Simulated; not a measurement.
# GaSbH2: the cost of one run

Program: an electronic-structure code. Level of theory: DFT PBE+D3(BJ), scalar-relativistic, plane waves, PAW. These are calculated values, not measurements.

### 1 The starting structure

Symmetry: P3m1, No. 156, trigonal system. The conventional cell has a = 4.262 Å, b = 4.262 Å, c = 21.100 Å, α = 90.00°, β = 90.00°, γ = 120.00°. Ga (site symmetry 3m) has 1 H at 1.53 Å as nearest neighbours. Sb (site symmetry 3m) has 1 H at 1.70 Å as nearest neighbours. H (site symmetry 3m) has 1 Ga at 1.53 Å as nearest neighbours. Around H (site symmetry 3m) lie 1 Sb at 1.70 Å.

Coordinates:

```cif
data_structure
_symmetry_space_group_name_H-M 'P 1'
_symmetry_Int_Tables_number 1
_cell_length_a 4.2621
_cell_length_b 4.2621
_cell_length_c 21.1000
_cell_angle_alpha 90.000
_cell_angle_beta 90.000
_cell_angle_gamma 120.000
_cell_volume 331.95
loop_
_atom_site_label
_atom_site_type_symbol
_atom_site_fract_x
_atom_site_fract_y
_atom_site_fract_z
_atom_site_occupancy
Ga1 Ga 0.33333 0.66667 0.52464 1
Sb1 Sb 0.66667 0.33333 0.48341 1
H1 H 0.33333 0.66667 0.59716 1
H2 H 0.66667 0.33333 0.40284 1
```

Free-standing sheet.

### 2 Relaxing the sheet and its cell in the plane

Contents of input.yaml:

```yaml
crystal:
  lattice:
    - [4.26213, 0.0, 0.0]
    - [-2.131065, 3.69111285, 0.0]
    - [0.0, 0.0, 21.099999956]
  atoms:
    - { symbol: Ga, position: [0.33333333, 0.66666667, 0.524644548] }
    - { symbol: Sb, position: [0.66666667, 0.33333333, 0.4834123265] }
    - { symbol: H, position: [0.33333333, 0.66666667, 0.5971563973] }
    - { symbol: H, position: [0.66666667, 0.33333333, 0.4028436027] }
basis:
  ecutwfc: 600.0
  fft_grid_basis: typed
kpoints:
  mp_grid: { grid: [9, 9, 1] }
hamiltonian:
  xc: pbe
  dispersion: d3bj
  pseudopotentials: { kind: paw }
scf:
  occupations: { method: gaussian, width: 0.05 }
output:
  forces: true
  eigenvalues: true
  stress: true
efield:
  axis: 3
  dipole_correction: true
  ramp_width: 0.04
relax:
  adjacent_minimum: "off"
  f_tol: 0.02
  max_steps: 60
  cell: { fix: [c, alpha, beta], stress_tol: 0.05 }
```

Command:

```sh
$ dft run input.yaml --threads 4 --pin off --max-ram 8847MiB --backend cpu --events-out ev --progress --plain --runs-dir out
```

What time and memory should one allow on 4 threads of Arm Neoverse V2, shared host?

About 21 s, with a peak of 0.83 GiB.
